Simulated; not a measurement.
# Cu: one candidate structure, part 3 of 3

Where does Cu go from the start given, trigonal selenium type (P3_121, No. 152)?

DFT PBE, scalar-relativistic, plane waves, PAW.

## (4) Full relaxation

Input file input.yaml:

```yaml
crystal:
  lattice:
    - [-1.443488561, 1.443488561, 1.443488561]
    - [1.443488561, -1.443488561, 1.443488561]
    - [1.443488561, 1.443488561, -1.443488561]
  atoms:
    - { symbol: Cu, position: [0.0, 0.0, 0.0] }
basis:
  ecutwfc: 420
kpoints:
  mp_grid: { grid: [26, 26, 26] }
hamiltonian:
  xc: pbe
scf:
  occupations: { method: gaussian, width: 0.1 }
output:
  forces: true
  stress: true
  eigenvalues: true
relax:
  adjacent_minimum: "off"
  f_tol: 0.01
  max_steps: 80
  cell: { stress_tol: 0.05 }
```

Standard output:

```text
Warning: RAYON_NUM_THREADS=1 ignored (pool sized by the plan → 1); use --threads N
Engine: dft, x86_64-unknown-linux-gnu
Pseudopotentials: kind: paw
Pseudopotential: Cu, paw, valence charge 19, recommended cutoff 420 eV (normal), Cu.paw
Functional definition: PBE
  parameter kappa = 0.804
  parameter beta = 0.06672455060314922
  exchange = pbe_x(kappa = kappa, mu = beta*pi^2/3)
  correlation = pbe_c(beta = beta)
Crystal: 1 atoms, lattice volume = 12.031 Å³
Basis set: ecut = 420 eV, 225 PW (Γ), exchange–correlation on 36×36×36 points (8 copies of the dense FFT grid, shifted against one another)
Bands: 14, of which v1, the nominal top of the filled ones, is band 10 counted from 1 (9 counted from 0)
Symmetry: 48 space group operations
Space group: Im-3m (ITA 229), of the structure as read, at distance tolerance 2.3e-5 Å
k-points: 511 of 17576
Non-local potential: Cu, projectors of the file, l = 0: 3, l = 1: 2, l = 2: 3, l = 3: 1
PAW form: soft (Blöchl's): semilocal exchange-correlation on the pseudo side does not see the compensation charge
PAW one-centre angular grid: Cu, 590 points (default); XC on 64 Gauss nodes
Initial density: superposition of atomic densities (neutral atoms: chi_scale 0, normalization atom), corrected by the library's trained network
Initial wavefunctions: pseudopotential atomic-orbital guess
Functional: x = pbe(κ = 0.804, μ = 0.2195149727645171), c = pbe(β = 0.06672455060314922)
SCF iter   1: F=—  HF=-6625.137704 eV  |F-HF|=—  |Δ(HF+E_count)|=         —  Δρ=9.18e-4  dr2=2.48e-5  ethr=1.77e-3  ⟨swp⟩=5.4  Hψ=35730  notcnv=0
preconditioner: auto → none  [metal: Δε(μ)=0.007 eV  Ē_g=17.010 eV  σ=0.100 eV  W_gap=0.04  n_scr=0 (ndim 8)  ℏωp=35.5 eV  f_vac=0.000  D(μ)=0.48/eV (n_scr^D=0)]
SCF iter   2: F=—  HF=-6625.137822 eV  |F-HF|=—  |Δ(HF+E_count)|=   1.18e-4  Δρ=4.04e-4  dr2=3.47e-6  ethr=1.30e-7  ⟨swp⟩=2.9  Hψ=17432  notcnv=0
SCF iter   3: F=—  HF=-6625.137834 eV  |F-HF|=—  |Δ(HF+E_count)|=   1.18e-5  Δρ=2.09e-4  dr2=9.12e-7  ethr=1.82e-8  ⟨swp⟩=2.0  Hψ=9742  notcnv=0
iter 4 did not close the SCF: its close was put off for the readings that it lacked (scf_convergence_deferred on its scf_iter line)
SCF iter   4: F=-6625.137838 eV  HF=-6625.137838 eV  |F-HF|=3.80e-9  |Δ(HF+E_count)|=   3.95e-6  Δρ=9.38e-6  dr2=3.02e-9  ethr=4.80e-9  ⟨swp⟩=2.0  Hψ=9755  notcnv=0
iter 5 did not close the SCF: its close was put off for the readings that it lacked (scf_convergence_deferred on its scf_iter line)
SCF iter   5: F=-6625.137838 eV  HF=-6625.137838 eV  |F-HF|=3.64e-11  |Δ(HF+E_count)|=   3.85e-9  Δρ=1.65e-6  dr2=6.83e-11  ethr=1.59e-11  ⟨swp⟩=2.3  Hψ=9035  notcnv=0
SCF iter   6: F=-6625.137838 eV  HF=-6625.137838 eV  |F-HF|=1.82e-12  |Δ(HF+E_count)|=  1.08e-10  Δρ=5.27e-8  dr2=9.92e-14  ethr=1.00e-12  ⟨swp⟩=2.1  Hψ=23158  notcnv=0
SCF 1 converged in 6 iterations: F = -6625.137838 eV  dr2 = 9.92e-14
relax step   1: F+E_penalty+E_count = -6625.13783800 eV  Δ(F+E_penalty+E_count) = +0.000e0 eV  max|allowed force component| = 0.000e0 eV/Å  Δτ_max = 0.0000 Å  P = -0.343 GPa  Ω = 12.031 Å³  (6 SCF iters, dr2 threshold 1.00e-7 eV, accepted)
Crystal: 1 atoms, lattice volume = 12.016 Å³
Initial density: handed on by an earlier stage of this run
Initial wavefunctions: those handed on with the density
iter 1 solved again at ethr=9.17e-8 eV; its pass at ethr=3.10e-3 eV (dr2=1.74e-5 eV) is discarded
SCF iter   1: F=—  HF=-6625.137879 eV  |F-HF|=—  |Δ(HF+E_count)|=         —  Δρ=4.81e-4  dr2=1.79e-5  ethr=9.17e-8  ⟨swp⟩=1.7  Hψ=41634  notcnv=0
preconditioner: auto → none  [metal: Δε(μ)=0.007 eV  Ē_g=17.024 eV  σ=0.100 eV  W_gap=0.04  n_scr=0 (ndim 8)  ℏωp=35.5 eV  f_vac=0.000  D(μ)=0.48/eV (n_scr^D=0)]
SCF iter   2: F=—  HF=-6625.137875 eV  |F-HF|=—  |Δ(HF+E_count)|=   4.79e-6  Δρ=3.70e-5  dr2=1.14e-7  ethr=9.17e-8  ⟨swp⟩=2.1  Hψ=9733  notcnv=0
iter 3 did not close the SCF: its close was put off for the readings that it lacked (scf_convergence_deferred on its scf_iter line)
SCF iter   3: F=-6625.137874 eV  HF=-6625.137874 eV  |F-HF|=4.25e-8  |Δ(HF+E_count)|=   1.37e-7  Δρ=2.56e-5  dr2=6.77e-8  ethr=6.02e-10  ⟨swp⟩=2.6  Hψ=11488  notcnv=0
iter 4 did not close the SCF: its close was put off for the readings that it lacked (scf_convergence_deferred on its scf_iter line)
SCF iter   4: F=-6625.137874 eV  HF=-6625.137874 eV  |F-HF|=5.16e-10  |Δ(HF+E_count)|=   1.80e-8  Δρ=2.81e-6  dr2=2.57e-10  ethr=3.56e-10  ⟨swp⟩=2.1  Hψ=9988  notcnv=0
iter 5 did not close the SCF: its close was put off for the readings that it lacked (scf_convergence_deferred on its scf_iter line)
SCF iter   5: F=-6625.137874 eV  HF=-6625.137874 eV  |F-HF|=0.00e0  |Δ(HF+E_count)|=  7.51e-10  Δρ=8.00e-8  dr2=5.89e-13  ethr=1.36e-12  ⟨swp⟩=2.0  Hψ=12004  notcnv=0
SCF iter   6: F=-6625.137874 eV  HF=-6625.137874 eV  |F-HF|=9.09e-13  |Δ(HF+E_count)|=    0.00e0  Δρ=1.08e-8  dr2=7.86e-15  ethr=1.00e-12  ⟨swp⟩=1.0  Hψ=16353  notcnv=0
SCF 2 converged in 6 iterations: F = -6625.137874 eV  dr2 = 7.86e-15
relax step   2: F+E_penalty+E_count = -6625.13787444 eV  Δ(F+E_penalty+E_count) = -3.644e-5 eV  max|allowed force component| = 0.000e0 eV/Å  Δτ_max = 0.0000 Å  P = -0.170 GPa  Ω = 12.016 Å³  energy of the carried Pulay correction = +1.191e-5 eV  (6 SCF iters, dr2 threshold 1.00e-7 eV, accepted)
Crystal: 1 atoms, lattice volume = 12.001 Å³
iter 1 solved again at ethr=8.72e-8 eV; its pass at ethr=3.10e-3 eV (dr2=1.66e-5 eV) is discarded
SCF iter   1: F=—  HF=-6625.137899 eV  |F-HF|=—  |Δ(HF+E_count)|=         —  Δρ=4.69e-4  dr2=1.70e-5  ethr=8.72e-8  ⟨swp⟩=1.7  Hψ=41645  notcnv=0
preconditioner: auto → none  [metal: Δε(μ)=0.007 eV  Ē_g=17.039 eV  σ=0.100 eV  W_gap=0.04  n_scr=0 (ndim 8)  ℏωp=35.6 eV  f_vac=0.000  D(μ)=0.48/eV (n_scr^D=0)]
SCF iter   2: F=—  HF=-6625.137894 eV  |F-HF|=—  |Δ(HF+E_count)|=   4.60e-6  Δρ=3.61e-5  dr2=1.08e-7  ethr=8.72e-8  ⟨swp⟩=2.1  Hψ=9737  notcnv=0
iter 3 did not close the SCF: its close was put off for the readings that it lacked (scf_convergence_deferred on its scf_iter line)
SCF iter   3: F=-6625.137894 eV  HF=-6625.137894 eV  |F-HF|=4.05e-8  |Δ(HF+E_count)|=   1.31e-7  Δρ=2.50e-5  dr2=6.44e-8  ethr=5.70e-10  ⟨swp⟩=2.6  Hψ=11494  notcnv=0
iter 4 did not close the SCF: its close was put off for the readings that it lacked (scf_convergence_deferred on its scf_iter line)
SCF iter   4: F=-6625.137894 eV  HF=-6625.137894 eV  |F-HF|=4.92e-10  |Δ(HF+E_count)|=   1.71e-8  Δρ=2.75e-6  dr2=2.47e-10  ethr=3.39e-10  ⟨swp⟩=2.1  Hψ=9994  notcnv=0
iter 5 did not close the SCF: its close was put off for the readings that it lacked (scf_convergence_deferred on its scf_iter line)
SCF iter   5: F=-6625.137894 eV  HF=-6625.137894 eV  |F-HF|=9.09e-13  |Δ(HF+E_count)|=  7.16e-10  Δρ=7.85e-8  dr2=5.74e-13  ethr=1.30e-12  ⟨swp⟩=2.0  Hψ=12004  notcnv=0
SCF iter   6: F=-6625.137894 eV  HF=-6625.137894 eV  |F-HF|=9.09e-13  |Δ(HF+E_count)|=    0.00e0  Δρ=1.06e-8  dr2=7.51e-15  ethr=1.00e-12  ⟨swp⟩=1.0  Hψ=16353  notcnv=0
SCF 3 converged in 6 iterations: F = -6625.137894 eV  dr2 = 7.51e-15
relax step   3: F+E_penalty+E_count = -6625.13789394 eV  Δ(F+E_penalty+E_count) = -1.950e-5 eV  max|allowed force component| = 0.000e0 eV/Å  Δτ_max = 0.0000 Å  P = +0.001 GPa  Ω = 12.001 Å³  energy of the carried Pulay correction = +2.354e-5 eV  (6 SCF iters, dr2 threshold 7.20e-8 eV, accepted)
Initial wavefunctions: pseudopotential atomic-orbital guess (no wavefunctions were taken with the density)
iter 1 solved again at ethr=1.95e-10 eV; its pass at ethr=3.10e-3 eV (dr2=3.71e-8 eV) is discarded
SCF iter   1: F=—  HF=-6625.137873 eV  |F-HF|=—  |Δ(HF+E_count)|=         —  Δρ=6.16e-6  dr2=5.83e-10  ethr=1.95e-10  ⟨swp⟩=4.1  Hψ=61972  notcnv=0
preconditioner: auto → none  [metal: Δε(μ)=0.007 eV  Ē_g=17.042 eV  σ=0.100 eV  W_gap=0.04  n_scr=0 (ndim 8)  ℏωp=35.6 eV  f_vac=0.000  D(μ)=0.48/eV (n_scr^D=0)]
SCF iter   2: F=—  HF=-6625.137871 eV  |F-HF|=—  |Δ(HF+E_count)|=   1.10e-6  Δρ=4.16e-6  dr2=9.13e-10  ethr=3.07e-12  ⟨swp⟩=2.0  Hψ=12008  notcnv=0
SCF iter   3: F=—  HF=-6625.137871 eV  |F-HF|=—  |Δ(HF+E_count)|=  3.13e-10  Δρ=1.60e-6  dr2=1.23e-10  ethr=3.07e-12  ⟨swp⟩=2.3  Hψ=10556  notcnv=0
iter 4 did not close the SCF: its close was put off for the readings that it lacked (scf_convergence_deferred on its scf_iter line)
SCF iter   4: F=-6625.137871 eV  HF=-6625.137871 eV  |F-HF|=2.73e-12  |Δ(HF+E_count)|=  2.73e-11  Δρ=2.10e-7  dr2=1.77e-12  ethr=1.00e-12  ⟨swp⟩=2.2  Hψ=9904  notcnv=0
iter 5 did not close the SCF: its close was put off for the readings that it lacked (scf_convergence_deferred on its scf_iter line)
SCF iter   5: F=-6625.137871 eV  HF=-6625.137871 eV  |F-HF|=9.09e-13  |Δ(HF+E_count)|=  9.09e-13  Δρ=3.86e-8  dr2=9.20e-14  ethr=1.00e-12  ⟨swp⟩=1.0  Hψ=7154  notcnv=0
iter 6 did not close the SCF: its close was put off for the readings that it lacked (scf_convergence_deferred on its scf_iter line)
SCF iter   6: F=-6625.137871 eV  HF=-6625.137871 eV  |F-HF|=0.00e0  |Δ(HF+E_count)|=  9.09e-13  Δρ=4.81e-9  dr2=1.14e-15  ethr=1.00e-12  ⟨swp⟩=1.0  Hψ=7154  notcnv=0
iter 7 did not close the SCF: its close was put off for the readings that it lacked (scf_convergence_deferred on its scf_iter line)
SCF iter   7: F=-6625.137871 eV  HF=-6625.137871 eV  |F-HF|=0.00e0  |Δ(HF+E_count)|=  1.82e-12  Δρ=1.34e-10  dr2=3.19e-19  ethr=1.00e-12  ⟨swp⟩=1.0  Hψ=7154  notcnv=0
SCF iter   8: F=-6625.137871 eV  HF=-6625.137871 eV  |F-HF|=1.82e-12  |Δ(HF+E_count)|=  1.82e-12  Δρ=2.33e-11  dr2=2.69e-20  ethr=1.00e-12  ⟨swp⟩=1.1  Hψ=16486  notcnv=0
SCF 4 converged in 8 iterations: F = -6625.137871 eV  dr2 = 2.69e-20
relax step   4: F+E_penalty+E_count = -6625.13787149 eV  Δ(F+E_penalty+E_count) = +2.245e-5 eV  max|allowed force component| = 0.000e0 eV/Å  Δτ_max = 0.0000 Å  P = +0.003 GPa  Ω = 12.001 Å³  stress off target by 2.98e-3 GPa  SCF on the basis re-selected at this cell (its energy is not comparable with the rows above)  (8 SCF iters)
basis re-selected at this cell: Δ(F+E_penalty+E_count) = +2.245e-5 eV, ΔP = +0.002 GPa vs the last step (what re-selecting the basis moved, of the pressure what is left beyond the Pulay correction that the steps carried, after the strain that the cell walked since its last selection, with what the two solves' SCF thresholds leave and, on support functions, any second-order correction that the steps lacked; it is no measure of the basis error at this ecutwfc). This SCF's stress stands 2.98e-3 GPa from its target on what of the cell is left free (relax.cell.stress_tol is 5.00e-2 GPa) and its largest allowed force component is 0.00e0 eV/Å (relax.f_tol is 1.00e-2 eV/Å): within both
SCF converged after 8 iterations
Free energy (F): -6625.137871 eV
Harris-Foulkes:  -6625.137871 eV  (|F-HF|=1.82e-12)
Internal energy: -6625.135465 eV  (E = F + TS)
E sigma→0 (E₀):  -6625.136668 eV
Entropy (-TS):   -0.002406 eV (-2.406 meV/atom)
Fermi energy:    16.435677 eV
--- Per-component energies (eV) ---
  E_band       = -365.044750
  E_kinetic    = 299.755229
  E_local      = -4079.382754  (includes V_loc(G=0)·N_el)
  E_nonlocal   = 390.095551
  E_hartree    = 1796.092039
  E_xc         = -89.432021
  E_vxc        = -115.401816  (∫ρ·V_xc dr)
  E_paw        = -1663.124797  (= ΣΔE_a)
  E_vpaw       = -452.295349  (= ΣTr[D̂ρ^β])
  E_aug_tail   = 0.000310  (compensation charges beyond the density's cutoff)
  E_ewald      = -3279.139023
  E_smearing   = -0.002406  (= −TS)
  E_closure    = -0.000000  (closes the sum)
  Σ components = -6625.137871   (vs F -6625.137871, Δ=0.00e0)
--- Forces (eV/Å), atoms counted from 1 ---
  atom   1  Cu     0.00000000     0.00000000     0.00000000
  max |Σ_I F_I| component: 1.85e-32 eV/Å
--- Stress (GPa, compression-positive) ---
        0.002982       0.000000       0.000000
        0.000000       0.002982       0.000000
        0.000000       0.000000       0.002982
  P = ⅓ Tr σ = 0.0030 GPa (0.030 kbar)
--- Band table (eV; the first three rows and the last of 511) ---
  k-point 0: bands = ["-96.1145", "-53.4281", "-53.4281", "-53.4281", "7.1438", "13.3943", "13.3943", "13.3943", "14.3946", "14.3946", "41.3471", "41.3471", "41.3471", "44.1874"]
  k-point 1: bands = ["-96.1143", "-53.4297", "-53.4287", "-53.4281", "7.2004", "13.3838", "13.3941", "13.4160", "14.3840", "14.3954", "40.6229", "41.1806", "41.1857", "43.3805"]
  k-point 2: bands = ["-96.1137", "-53.4342", "-53.4303", "-53.4281", "7.3692", "13.3527", "13.3920", "13.4803", "14.3548", "14.3979", "38.9234", "40.6031", "40.7734", "42.1361"]
  k-point 510: bands = ["-96.0893", "-53.5078", "-53.5078", "-53.5078", "11.8936", "11.8936", "14.9483", "14.9483", "14.9483", "24.5008", "24.5008", "24.5008", "29.9103", "29.9103"]
--- Relaxed structure (3 steps of the walk, 3 accepted, 1 SCFs on fresh bases) ---
  F+E_penalty+E_count = -6625.13787149 eV   max|allowed force component| = 0.000e0 eV/Å   (the final SCF, on the basis selected at the relaxed cell)
  cell:  # Å, volume = 12.0007 Å³
    - [-1.4422783902912188, 1.4422783902912188, 1.4422783902912188]
    - [1.4422783902912188, -1.4422783902912188, 1.4422783902912188]
    - [1.4422783902912188, 1.4422783902912188, -1.4422783902912188]
  atoms:
    - { symbol: Cu, position: [0.0, 0.0, 0.0] }
```

Wall time 13 s (1 thread of an x86-64 CPU, shared host); peak memory 0.45 GiB.

The steps of the relaxation:

| step | E - E(step 1) (eV/cell) | largest force component (eV/Å) | pressure (GPa) | volume (Å³) |
| --- | --- | --- | --- | --- |
| 1 | 0.0000 | 0.0000 | -0.34 | 12.03 |
| 2 | 0.0000 | 0.0000 | -0.17 | 12.02 |
| 3 | -0.0001 | 0.0000 | 0.00 | 12.00 |
| 4 | 0.0000 | 0.0000 | 0.00 | 12.00 |

Step 1 is the start. Step 4 repeats the geometry before it on a plane-wave basis chosen anew for that cell, so its energy need not be comparable with the rows above.

Lengths and angles in the start's conventional setting:

|  | before | after | change |
| --- | --- | --- | --- |
| a (Å) | 2.887 | 2.885 | -0.1 % |
| b (Å) | 2.887 | 2.885 | -0.1 % |
| c (Å) | 2.887 | 2.885 | -0.1 % |
| volume (Å³/atom) | 12.03 | 12.00 | -0.3 % |
| shortest distance (Å) | 2.500 | 2.498 | -0.1 % |
| space group (0.01 Å) | Im-3m | Im-3m | same |

The run keeps the 48 symmetry operations of the start, so it could not have lowered the symmetry.

## (5) Results

This closing draws on all 3 parts. Changes of volume or cell count from the first structure of part 1.

| quantity | value |
| --- | --- |
| cell (conventional) | a = 2.885 Å, b = 2.885 Å, c = 2.885 Å, α = 90.00°, β = 90.00°, γ = 90.00° |
| space group | Im-3m (No. 229) |
| volume | 12.00 Å³/atom |
| gap on the mesh | none (metal) |

**Reading.** The structure ended in another space group than at the start: P3_121 to Im-3m. Where forces pass 15 eV/Å atoms stand far too close, the PAW spheres overlap strongly and those numbers are rough.
